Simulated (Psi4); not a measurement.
**InCNClF (SMILES N#[C][In]([F])[Cl]) at HF/def2-SVP (core potential)**

Aim: the vertical singlet–triplet gap of InCNClF at HF/def2-SVP (core potential), from 2 runs. 

The results are computed with Psi4 1.11.

2 further runs of the same task are left out: 2 set aside as unsound or not needed.

### 1 The molecule

InCNClF: 5 atoms, total charge 0, spin state singlet. SMILES: `N#[C][In]([F])[Cl]`. The coordinates come from a PBE0-D4/def2-TZVP relaxation.

Bond lengths: N1–C2 1.152 Å, C2–In3 2.082 Å, In3–F4 1.924 Å, In3–Cl5 2.280 Å. Angles: N1–C2–In3 178.9°, C2–In3–F4 118.2°, C2–In3–Cl5 125.8°, F4–In3–Cl5 115.9°.

### 2 Energy and gradient at HF/def2-SVP (core potential)

cclfinn.py reads:

```python
import psi4

psi4.set_memory('1600 MB')
psi4.set_num_threads(1)
psi4.core.set_output_file('cclfinn.out', False)

m = psi4.geometry("""
0 1
N     -1.392600     1.451400     1.648800
C     -0.781900     0.784400     0.934900
In     0.330400    -0.389600    -0.376400
F      0.434400    -2.280900    -0.039700
Cl     1.459700     0.361000    -2.209100
symmetry c1
""")

psi4.set_options({
    'basis': 'def2-SVP',
    'puream': True,
    'e_convergence': 1e-09,
    'd_convergence': 1e-08,
    'scf_type': 'pk',
})

energy_value, wavefunction = psi4.gradient("scf", molecule=m, return_wfn=True)
psi4.oeprop(wavefunction, "DIPOLE", "MAYER_INDICES", "WIBERG_LOWDIN_INDICES", title="SCF")
print('gradient / Eh bohr^-1')
print(energy_value.np.round(6))
print(f'energy = {wavefunction.energy():.10f} Eh')
```

Command:

```bash
$ python cclfinn.py
```

cclfinn.out:

```text
[...]
    !!!  WARNING: ECP capability is in beta. Please check occupations closely.  !!!
[...]
  Running in c1 symmetry.
[...]
  Nuclear repulsion =  275.341192797407359
[...]
  Multiplicity = 1
[...]
  Nalpha       = 30
  Nbeta        = 30
[...]
    Number of basis functions: 86
[...]
   @RHF iter   1:  -840.11662407690847   -2.25303e+00   5.78409e-03 ADIIS/DIIS
[...]
   @RHF iter  14:  -840.23190408194660    4.54747e-13   3.95953e-09 DIIS
[...]
    Orbital Energies [Eh]
    ---------------------
    Doubly Occupied:
       1A   -104.812684     2A    -26.242509     3A    -15.609496
       4A    -11.287900     5A    -10.575030     6A     -8.049513
       7A     -8.047005     8A     -8.046838     9A     -5.483933
      10A     -3.746343    11A     -3.740431    12A     -3.738267
      13A     -1.494926    14A     -1.231241    15A     -1.158172
      16A     -1.134683    17A     -1.130755    18A     -1.128942
      19A     -1.122832    20A     -1.066184    21A     -0.703500
      22A     -0.625223    23A     -0.607135    24A     -0.606041
      25A     -0.569422    26A     -0.527298    27A     -0.505397
      28A     -0.501459    29A     -0.488694    30A     -0.484954
[...]
  @RHF Final Energy:  -840.23190408194660
   => Energetics <=
    Nuclear Repulsion Energy =            275.3411927974073592
    One-Electron Energy =               -1782.2125825368996175
    Two-Electron Energy =                 666.6394856575457197
    Total Energy =                       -840.2319040819465954
[...]
  -Total Gradient:
     Atom            X                  Y                   Z
    ------   -----------------  -----------------  -----------------
       1       -0.022082027322     0.024477822814     0.025717006945
       2        0.027884692649    -0.031174758595    -0.032411381167
       3       -0.000208004312     0.009263275683    -0.002081821211
       4        0.000151774424     0.002066659137    -0.000756389845
       5       -0.005746435450    -0.004632999040     0.009532585284
[...]
 Multipole Moments:
 ------------------------------------------------------------------------------------
     Multipole            Electronic (a.u.)      Nuclear  (a.u.)        Total (a.u.)
 ------------------------------------------------------------------------------------
 L = 1.  Multiply by 2.5417464519 to convert [e a0] to [Debye]
 Dipole X            :         -0.0134342            0.3220593            0.3086251
 Dipole Y            :        -11.9457448           12.0493539            0.1036091
 Dipole Z            :          3.1076230           -3.5816097           -0.4739868
 Magnitude           :                                                    0.5750198
[...]
```

Standard output:

```text
gradient / Eh bohr^-1
[[-0.022082  0.024478  0.025717]
 [ 0.027885 -0.031175 -0.032411]
 [-0.000208  0.009263 -0.002082]
 [ 0.000152  0.002067 -0.000756]
 [-0.005746 -0.004633  0.009533]]
energy = -840.2319040819 Eh
```

Run time: 4.2 s. Hardware: 1 thread of AMD EPYC 9R45 (Zen 5), shared host; peak memory 0.29 GiB.

### 3 The triplet: the energy at UHF/def2-SVP (core potential)

cclfinn.xyz reads:

```xyz
5
CClFInN
N     -1.392600     1.451400     1.648800
C     -0.781900     0.784400     0.934900
In     0.330400    -0.389600    -0.376400
F      0.434400    -2.280900    -0.039700
Cl     1.459700     0.361000    -2.209100
```

run.py reads:

```python
import psi4

psi4.set_memory(1600000000)
psi4.set_num_threads(1)
psi4.set_output_file('cclfinn.out', False)

with open('cclfinn.xyz') as f:
    atoms = ''.join(f.readlines()[2:])
geom = psi4.geometry('0 3\n' + atoms + 'symmetry c1')

psi4.set_options({
    'basis': 'def2-SVP',
    'reference': 'uhf',
    'puream': True,
    'e_convergence': 1e-09,
    'd_convergence': 1e-08,
    'scf_type': 'pk',
    'maxiter': 100,
})

energy_value, wavefunction = psi4.energy("hf", return_wfn=True)
psi4.oeprop(wavefunction, "WIBERG_LOWDIN_INDICES", "DIPOLE", "MULLIKEN_CHARGES")
print(f'total energy {energy_value:.8f} hartree = {energy_value * 27.211386:.5f} eV')
```

Command:

```bash
$ python run.py
```

cclfinn.out, cut to the lines that bear on the results:

```text
[...]
    !!!  WARNING: ECP capability is in beta. Please check occupations closely.  !!!
[...]
  Running in c1 symmetry.
[...]
  Nuclear repulsion =  275.341192797407359
[...]
  Multiplicity = 3
[...]
  Nalpha       = 31
  Nbeta        = 29
[...]
    Number of basis functions: 86
[...]
   @UHF iter   1:  -839.80017476347712   -1.93658e+00   5.89977e-03 ADIIS/DIIS
[...]
   @UHF iter  33:  -840.01717229547694   -1.63709e-11   8.11201e-09 DIIS
[...]
   @S^2 Observed:                2.127579596E+00
[...]
  @UHF Final Energy:  -840.01717229547694
   => Energetics <=
    Nuclear Repulsion Energy =            275.3411927974073592
    One-Electron Energy =               -1782.7203067329821806
    Two-Electron Energy =                 667.3619416400979389
    Total Energy =                       -840.0171722954769393
  UHF NO Occupations:
  HONO-2 :   29  A 1.9496248
  HONO-1 :   30  A 1.0000000
[...]
 Multipole Moments:
 ------------------------------------------------------------------------------------
     Multipole            Electronic (a.u.)      Nuclear  (a.u.)        Total (a.u.)
 ------------------------------------------------------------------------------------
 L = 1.  Multiply by 2.5417464519 to convert [e a0] to [Debye]
 Dipole X            :         -1.1000305            0.3220593           -0.7779712
 Dipole Y            :        -10.8564767           12.0493539            1.1928772
 Dipole Z            :          4.4027534           -3.5816097            0.8211437
 Magnitude           :                                                    1.6439198
[...]
  Mulliken Charges: (a.u.)
   Center  Symbol    Alpha    Beta     Spin     Total
       1     N     4.27616  2.65372  1.62243  0.07012
       2     C     3.10752  3.10519  0.00233 -0.21271
       3    IN    10.14646  9.77057  0.37589  1.08297
       4     F     4.79783  4.79621  0.00162 -0.59404
       5    CL     8.67203  8.67431 -0.00227 -0.34634
   Total alpha = 31.00000, Total beta = 29.00000, Total charge =  0.00000
  Wiberg Bond Indices using Orthogonal Lowdin Orbitals:
  Total Bond Index:
[...]
```

The script printed:

```text
total energy -840.01717230 hartree = -22858.03152 eV
```

Wall time 2.5 s (1 thread of AMD EPYC 9R45 (Zen 5), shared host); peak memory 0.29 GiB.

### 4 What came out

At HF/def2-SVP (core potential):

| quantity | value |
| --- | --- |
| singlet: total energy | -840.23190 Eh |
| singlet: dipole moment | 1.46 D |
| singlet: HOMO energy | -13.20 eV |
| singlet: LUMO energy | 0.25 eV |
| singlet: HOMO–LUMO gap | 13.44 eV |
| singlet: largest force on an atom | 2.721 eV/Å |
| triplet: total energy | -840.01717 Eh |
| triplet: dipole moment | 4.18 D |
| triplet: HOMO energy (highest over α and β) | -7.00 eV |
| triplet: LUMO energy (lowest over α and β) | -1.80 eV |
| triplet: ⟨S²⟩ | 2.128 |
| vertical energy of the triplet above the singlet | 5.843 eV |

At this shape the triplet lies 5.84 eV (135 kcal/mol) above the singlet. The largest force (singlet) is 2.72 eV/Å: the shape isn't a stationary point for this species at this level. ⟨S²⟩ (triplet) is 2.13 where a pure triplet has 2.00: the reference is spin-contaminated. Mulliken charges (triplet) run from -0.59 on F4 to +1.08 on In3; they depend strongly on the basis.
